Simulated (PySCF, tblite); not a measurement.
# C₄H₁₀BN₃O₂: geometry, infrared bands and NMR shifts

Wanted: the infrared bands and NMR shifts of C₄H₁₀BN₃O₂ (`C/C(=C/OB(N)N)NC=O`), by calculation.

Computed with tblite 0.8.0 and PySCF 2.14.0, with density-fitted response routines of our own, on a single molecule in the gas phase. Atoms count from 0, in the outputs and in this text.

### 1 The starting structure

20 atoms, charge 0, multiplicity 1; geometry from: force field or distance geometry start.

Bonds of the start (Å): C0–C1 1.48, C1–C2 1.35, C2–O3 1.36, O3–B4 1.47, B4–N5 1.53, B4–N6 1.53, C1–N7 1.43, N7–C8 1.43, C8–O9 1.27, C0–H10 1.11, C0–H11 1.10, C0–H12 1.12, C2–H13 1.10, N5–H14 1.05, N5–H15 1.05, N6–H16 1.06, N6–H17 1.04, N7–H18 1.04, C8–H19 1.08.

### 2 Geometry optimisation with GFN2-xTB

What the job is given:

```
{"job": {"kind": "relax", "xc": "GFN2-xTB", "basis": "xTB"}, "charge": 0, "multiplicity": 1}
C     -2.501700     1.214800    -0.582400
C     -1.337900     0.353700    -0.277600
C     -0.088200     0.728700    -0.625100
O      0.922900    -0.125000    -0.305500
B      2.353900     0.075900    -0.561300
N      3.221000    -1.183700    -0.593700
N      2.996300     1.311800     0.083400
N     -1.489700    -0.887600     0.418900
C     -2.282500    -1.959700    -0.094300
O     -2.914100    -1.890200    -1.188400
H     -2.119800     2.253800    -0.611900
H     -2.950600     0.989700    -1.565700
H     -3.244000     1.047600     0.241900
H      0.075000     1.673500    -1.154500
H      2.733000    -1.855600     0.047400
H      4.170000    -0.932000    -0.227900
H      3.534400     1.013700     0.943800
H      2.273400     2.036100     0.289100
H     -0.997500    -0.986300     1.333100
H     -2.359100    -2.868500     0.485600
```

Command:

```bash
$ OMP_NUM_THREADS=1 python probes_run.py task.json out
```

One launch serves the whole session: the jobs run in the order shown.

What it wrote:

```text
step      E/eV     max force
  0    -864.96353    4.033
  1    -865.61075    3.946
  2    -866.05281    1.998
  3    -866.23300    0.998
  4    -866.32625    0.933
  5    -866.45824    0.913
  6    -866.55067    0.917
  7    -866.62345    0.728
  8    -866.68938    0.738
  9    -866.74790    0.626
 10    -866.79599    0.443
 11    -866.82840    0.498
 12    -866.84740    0.532
 13    -866.86466    0.575
 14    -866.88639    0.385
 15    -866.91719    0.218
 16    -866.92785    0.229
 17    -866.94176    0.258
 18    -866.95023    0.237
 19    -866.96005    0.298
 20    -866.96624    0.362
 21    -866.97447    0.204
 22    -866.98228    0.179
 23    -866.98965    0.226
 24    -866.99732    0.181
 25    -867.00385    0.167
 26    -867.00947    0.192
 27    -867.01584    0.180
 28    -867.02274    0.207
 29    -867.02839    0.185
 30    -867.03227    0.174
 31    -867.03541    0.177
 32    -867.03913    0.163
 33    -867.04414    0.172
 34    -867.04926    0.156
 35    -867.05251    0.146
 36    -867.05634    0.137
 37    -867.06019    0.168
 38    -867.06513    0.181
 39    -867.07033    0.175
 40    -867.07641    0.199
 41    -867.08195    0.231
 42    -867.08804    0.204
 43    -867.09304    0.177
 44    -867.09891    0.211
 45    -867.10440    0.242
 46    -867.11082    0.213
 47    -867.11554    0.327
 48    -867.12206    0.217
 49    -867.12839    0.188
 50    -867.13687    0.177
 51    -867.14053    0.195
 52    -867.14765    0.194
 53    -867.15292    0.161
 54    -867.15757    0.182
 55    -867.15422    0.887
 56    -867.16301    0.104
 57    -867.16480    0.117
 58    -867.16899    0.105
 59    -867.17017    0.119
 60    -867.17175    0.060
 61    -867.17219    0.046
 62    -867.17275    0.054
 63    -867.17332    0.072
 64    -867.17399    0.081
 65    -867.17469    0.075
 66    -867.17552    0.069
 67    -867.17640    0.093
 68    -867.17713    0.059
 69    -867.17760    0.047
 70    -867.17792    0.041
 71    -867.17822    0.053
 72    -867.17857    0.053
 73    -867.17892    0.070
 74    -867.17922    0.051
 75    -867.17952    0.046
 76    -867.17992    0.044
 77    -867.18039    0.049
 78    -867.18088    0.050
 79    -867.18134    0.059
 80    -867.18193    0.073
 81    -867.18273    0.088
 82    -867.18386    0.089
 83    -867.18494    0.119
 84    -867.18588    0.090
 85    -867.18652    0.085
 86    -867.18731    0.056
 87    -867.18796    0.039
 88    -867.18837    0.039
 89    -867.18868    0.048
 90    -867.18904    0.055
 91    -867.18944    0.050
 92    -867.18994    0.046
 93    -867.19020    0.036
 94    -867.19046    0.031
 95    -867.19068    0.038
 96    -867.19094    0.035
 97    -867.19128    0.040
 98    -867.19162    0.037
 99    -867.19185    0.031
100    -867.19198    0.043
101    -867.19208    0.026
102    -867.19218    0.034
103    -867.19228    0.023
104    -867.19237    0.024
105    -867.19244    0.020
106    -867.19249    0.017
107    -867.19254    0.019
108    -867.19258    0.016
109    -867.19262    0.012
110    -867.19265    0.013
111    -867.19267    0.011
112    -867.19269    0.010
113    -867.19271    0.013
114    -867.19275    0.016
115    -867.19281    0.023
116    -867.19290    0.025
117    -867.19298    0.021
118    -867.19305    0.016
119    -867.19309    0.017
120    -867.19312    0.017
121    -867.19315    0.014
122    -867.19318    0.017
123    -867.19320    0.016
124    -867.19322    0.017
125    -867.19324    0.015
126    -867.19327    0.014
127    -867.19329    0.013
128    -867.19331    0.012
129    -867.19332    0.012
130    -867.19334    0.013
131    -867.19336    0.014
132    -867.19338    0.014
133    -867.19340    0.012
134    -867.19341    0.009
```

Hardware: 1 thread of Arm Neoverse V2, shared host.

Step by step: (not every step is listed)

| step | energy from step 0 (eV) | largest force (eV/Å) |
| --- | --- | --- |
| 0 | 0.0000 | 4.0332 |
| 1 | -0.6472 | 3.9460 |
| 2 | -1.0893 | 1.9983 |
| 3 | -1.2695 | 0.9975 |
| 4 | -1.3627 | 0.9328 |
| 5 | -1.4947 | 0.9127 |
| 6 | -1.5871 | 0.9174 |
| 7 | -1.6599 | 0.7280 |
| 8 | -1.7259 | 0.7378 |
| 20 | -2.0027 | 0.3619 |
| 32 | -2.0756 | 0.1631 |
| 44 | -2.1354 | 0.2109 |
| 56 | -2.1995 | 0.1036 |
| 68 | -2.2136 | 0.0590 |
| 80 | -2.2184 | 0.0735 |
| 92 | -2.2264 | 0.0461 |
| 104 | -2.2288 | 0.0237 |
| 116 | -2.2294 | 0.0248 |
| 128 | -2.2298 | 0.0124 |
| 129 | -2.2298 | 0.0120 |
| 130 | -2.2298 | 0.0132 |
| 131 | -2.2298 | 0.0145 |
| 132 | -2.2299 | 0.0144 |
| 133 | -2.2299 | 0.0124 |
| 134 | -2.2299 | 0.0090 |

Close pairs (by a distance rule), those that changed most:

```csv
bond,before (Å),after (Å),change (Å)
B4–N6,1.535,1.411,-0.124
B4–N5,1.530,1.409,-0.120
O3–B4,1.467,1.384,-0.084
N7–C8,1.429,1.348,-0.081
C8–O9,1.265,1.207,-0.059
N6–H16,1.058,1.002,-0.056
N5–H14,1.049,1.002,-0.047
N5–H15,1.048,1.001,-0.046
```

The next job starts from the end point, and lists it.

### 3 Vibrational analysis with GFN2-xTB

What the job is given:

```
{"job": {"kind": "ir", "xc": "GFN2-xTB", "basis": "xTB"}, "charge": 0, "multiplicity": 1}
C     -2.405063     1.127053    -0.645020
C     -1.252621     0.210601    -0.406607
C      0.026583     0.598710    -0.472652
O      1.040880    -0.286642    -0.272967
B      2.359962     0.065773    -0.048984
N      3.271883    -1.008348    -0.024466
N      2.795491     1.391390     0.160264
N     -1.510017    -1.134382    -0.093413
C     -2.694283    -1.770734     0.005907
O     -3.796447    -1.306594    -0.153897
H     -2.046409     2.128185    -0.866900
H     -3.009142     0.767107    -1.475275
H     -3.050552     1.159572     0.230405
H      0.285367     1.619930    -0.714868
H      2.988147    -1.951763    -0.207554
H      4.253964    -0.902414     0.140298
H      3.753862     1.619189     0.342878
H      2.180117     2.179387     0.234614
H     -0.656609    -1.658089     0.053693
H     -2.540261    -2.837254     0.269498
```

What it wrote:

```text
mode    cm-1     km/mol
  1      19.1      0.09
  2      50.1     10.76
  3      71.9      1.74
  4      88.3      1.10
  5     160.7      0.28
  6     193.6      3.94
  7     227.1     10.72
  8     243.0      4.05
  9     251.8     13.99
 10     297.0      1.65
 11     300.5      0.39
 12     359.2    268.75
 13     368.8    134.86
 14     405.9     58.32
 15     446.9      8.18
 16     459.1     11.90
 17     508.6     20.60
 18     512.7     30.04
 19     520.5     15.13
 20     645.7    106.17
 21     779.0     28.73
 22     791.8      5.61
 23     795.8      1.11
 24     840.7      0.48
 25     854.2      7.11
 26     861.7     11.05
 27     917.8     13.22
 28    1019.5      4.04
 29    1035.5      8.26
 30    1139.6     65.15
 31    1173.0     26.47
 32    1253.4    651.95
 33    1272.3    589.32
 34    1308.0    109.42
 35    1371.8    248.39
 36    1400.3     70.80
 37    1408.5    154.98
 38    1412.0     69.51
 39    1457.2      3.59
 40    1472.9      5.29
 41    1524.3    186.06
 42    1533.1    175.06
 43    1696.2    160.51
 44    1767.9    662.52
 45    2736.4    177.22
 46    3020.9      9.34
 47    3039.2      8.14
 48    3047.3      3.85
 49    3053.4     69.74
 50    3403.8     16.20
 51    3541.6      2.54
 52    3547.6      3.86
 53    3582.3      0.32
 54    3593.0      0.66
```

Hardware: 1 thread of Arm Neoverse V2, shared host.

Which atoms move in the most intense modes:

```csv
cm⁻¹,km/mol,atoms
359,268.8,"H15 33 %, H17 23 %"
1253,652.0,"B4 42 %, H13 14 %"
1272,589.3,"H13 36 %, B4 16 %, O3 13 %, C2 10 %"
1372,248.4,B4 63 %
1524,186.1,"H15 39 %, H14 38 %, N5 17 %"
1533,175.1,"H16 40 %, H17 39 %, N6 16 %"
1768,662.5,"C8 58 %, O9 30 %"
2736,177.2,H19 94 %
```

### 4 Shielding tensors: PBE0/pcSseg-1

The job, as its differences from that of step 3:

```diff
@@ -1,2 +1,2 @@
-{"job": {"kind": "ir", "xc": "GFN2-xTB", "basis": "xTB"}, "charge": 0, "multiplicity": 1}
+{"job": {"kind": "nmr", "xc": "PBE0", "basis": "pcSseg-1"}, "charge": 0, "multiplicity": 1}
 C     -2.405063     1.127053    -0.645020
```

Method: GIAO PBE0/pcSseg-1 NMR shielding, non-relativistic, gas phase.

What it wrote:

```text
coarse grid: 16992 points
cycle   1  E = -497.2182706296  dE =  1.753e+00  |g| = 1.058e+00  |ddm| = 4.021e+00
cycle   2  E = -496.6322930577  dE =  5.860e-01  |g| = 2.012e+00  |ddm| = 2.531e+00
cycle   3  E = -497.4186157265  dE = -7.863e-01  |g| = 3.327e-01  |ddm| = 1.982e+00
cycle   4  E = -497.4396945239  dE = -2.108e-02  |g| = 9.875e-02  |ddm| = 2.944e-01
cycle   5  E = -497.4412687713  dE = -1.574e-03  |g| = 3.169e-02  |ddm| = 7.253e-02
cycle   6  E = -497.4414520519  dE = -1.833e-04  |g| = 9.160e-03  |ddm| = 2.491e-02
cycle   7  E = -497.4414668648  dE = -1.481e-05  |g| = 2.752e-03  |ddm| = 7.541e-03
cycle   8  E = -497.4414683551  dE = -1.490e-06  |g| = 1.016e-03  |ddm| = 2.648e-03
final grid: 165152 points
cycle   9  E = -497.5095630222  dE = -3.397e-05  |g| = 1.494e-02  |ddm| = 3.658e-02
cycle  10  E = -497.5094821597  dE =  8.086e-05  |g| = 2.563e-02  |ddm| = 2.564e-02
cycle  11  E = -497.5096039146  dE = -1.218e-04  |g| = 3.631e-03  |ddm| = 1.825e-02
cycle  12  E = -497.5096064782  dE = -2.564e-06  |g| = 4.484e-04  |ddm| = 2.621e-03
cycle  13  E = -497.5096065124  dE = -3.416e-08  |g| = 1.924e-04  |ddm| = 4.444e-04
cycle  14  E = -497.5096065190  dE = -6.667e-09  |g| = 5.466e-05  |ddm| = 1.566e-04
cycle  15  E = -497.5096065196  dE = -5.253e-10  |g| = 1.823e-05  |ddm| = 5.331e-05
converged SCF energy = -497.5096065196

GIAO shielding tensors (ppm)
atom      isotropic    diamagn.    paramagn.     s11        s22        s33       span
  0 C      168.071     246.596     -78.525    160.596    163.595    180.023     19.427
  1 C       60.253     258.832    -198.579    -29.429     72.962    137.226    166.655
  2 C       61.045     255.409    -194.365    -12.612     92.076    103.670    116.281
  3 O      210.829     401.679    -190.851    130.507    173.898    328.082    197.575
  4 B       80.675     194.823    -114.148     58.652     86.460     96.912     38.260
  5 N      220.376     317.169     -96.793    191.691    204.405    265.032     73.341
  6 N      225.929     318.563     -92.635    198.310    221.942    257.533     59.223
  7 N      109.395     335.001    -225.606     -9.151    165.526    171.812    180.963
  8 C       28.644     242.469    -213.826    -68.023     63.739     90.216    158.238
  9 O      -91.970     398.571    -490.541   -420.122   -195.838    340.051    760.173
 10 H       30.323      30.339      -0.016     25.736     29.758     35.475      9.739
 11 H       28.813      28.544       0.270     24.473     27.216     34.752     10.279
 12 H       28.917      29.596      -0.679     24.787     27.242     34.723      9.936
 13 H       25.995      35.848      -9.853     21.599     24.815     31.572      9.972
 14 H       29.974      32.983      -3.009     23.245     27.603     39.075     15.830
 15 H       30.222      29.678       0.543     23.486     27.605     39.574     16.089
 16 H       30.082      30.051       0.031     23.405     27.317     39.523     16.118
 17 H       29.899      34.053      -4.154     22.488     28.409     38.800     16.312
 18 H       24.775      39.231     -14.456     18.337     25.658     30.330     11.993
 19 H       23.485      25.800      -2.316     18.751     24.266     27.437      8.687
```

Run time: 39 s. Hardware: 1 thread of Arm Neoverse V2, shared host; peak memory 0.96 GiB.

Shifts follow as δ = σ(reference) − σ, with reference shieldings (ppm) from runs at the same level and on the same kind of geometry: 1H TMS 31.72, 13C TMS 186.9, 15N NH3 267.7, 17O H2O 336.1, 11B BF3·OEt2 100.1. The references are single molecules in the gas phase, so shifts against H2O, NH3, PH3, H3PO4 or CFCl3 are not on the usual liquid scales and can be off by tens of ppm. Atoms listed in one row are averaged.

| atoms | environment | σ (ppm) | δ (ppm) | δ scaled to CDCl3 |
| --- | --- | --- | --- | --- |
| C8 | amide carbonyl carbon | 28.6 | 158.3 | 152.6 |
| C1 | alkene carbon bearing nitrogen | 60.3 | 126.7 | 121.7 |
| C2 | alkene carbon bearing oxygen | 61.0 | 125.9 | 120.9 |
| C0 | allylic methyl carbon | 168.1 | 18.9 | 16.5 |
| H19 | hydrogen on an amide carbonyl carbon | 23.48 | 8.23 | 7.87 |
| H18 | hydrogen on an amide-type nitrogen | 24.77 | 6.94 | – |
| H13 | hydrogen on an alkene carbon bearing oxygen | 26.00 | 5.72 | 5.50 |
| H10, H11, H12 | hydrogen on an allylic methyl carbon | 29.35 | 2.37 | 2.34 |
| H14, H15, H16, H17 | hydrogen on a nitrogen bonded to B | 30.04 | 1.67 | – |
| O9 | amide-type carbonyl oxygen | -92.0 | 428.0 | – |
| O3 | oxygen bonded to C, B | 210.8 | 125.3 | – |
| B4 | boron bonded to 2 N, O | 80.7 | 19.4 | – |
| N7 | amide-type nitrogen | 109.4 | 158.3 | – |
| N5, N6 | nitrogen bonded to B, 2 H | 223.2 | 44.6 | – |

The scaled column applies a straight-line fit of computed shieldings to shifts measured in CDCl3 (root-mean-square error 0.16 ppm for H, 1.9 ppm for C).

The run also stored atomic charges by several schemes (e):

```
 atoms  Mulliken    IAO  Hirshfeld  ESP fit
    C0     -0.11  -0.42      -0.12    -0.77
    C1     -0.15   0.07       0.03     0.40
    C2      0.20  -0.02      -0.01    -0.36
    O3     -0.52  -0.39      -0.16    -0.32
    B4      0.57   0.44       0.22     0.96
N5, N6     -0.50  -0.62      -0.28    -1.17
    N7     -0.46  -0.31      -0.09    -0.43
    C8      0.40   0.30       0.13     0.48
    O9     -0.43  -0.48      -0.27    -0.52
```

Mayer bond orders: C0–C1 1.08, C1–C2 1.80, C2–O3 0.92, O3–B4 1.01, B4–N5 1.21, B4–N6 1.18, C1–N7 1.03, N7–C8 1.17, C8–O9 1.91.

### 5 What came out

| quantity | value |
| --- | --- |
| strongest single infrared mode (GFN2-xTB) | 1768 cm⁻¹, 663 km/mol |
| zero-point energy (GFN2-xTB) | 96.9 kcal/mol |
| 13C shifts against TMS (PBE0/pcSseg-1) | 158.3, 126.7, 125.9, 18.9 ppm |
| 1H shifts against TMS (PBE0/pcSseg-1, means over atoms taken as alike) | 8.23, 6.94, 5.72, 2.37, 1.67 ppm |
| 17O shifts against H2O (PBE0/pcSseg-1) | 428.0, 125.3 ppm |
| 11B shifts against BF3·OEt2 (PBE0/pcSseg-1) | 19.4 ppm |
| 15N shifts against NH3 (PBE0/pcSseg-1, means over atoms taken as alike) | 158.3, 44.6 ppm |

**Reading.** Relaxing lowered the energy by 2.230 eV in 134 steps; the close pair that moved most is B4–N6, from 1.535 to 1.411 Å. All 54 modes are real, so the xTB geometry is a minimum. The strongest single mode, at 1768 cm⁻¹, moves mainly C8 and O9. GFN2-xTB is a fitted tight-binding method: band positions and strengths are rough. Its intensities can rank the bands wrongly. At PBE0/pcSseg-1: The largest span, 760 ppm, is at O9, where the paramagnetic term is -491 ppm.
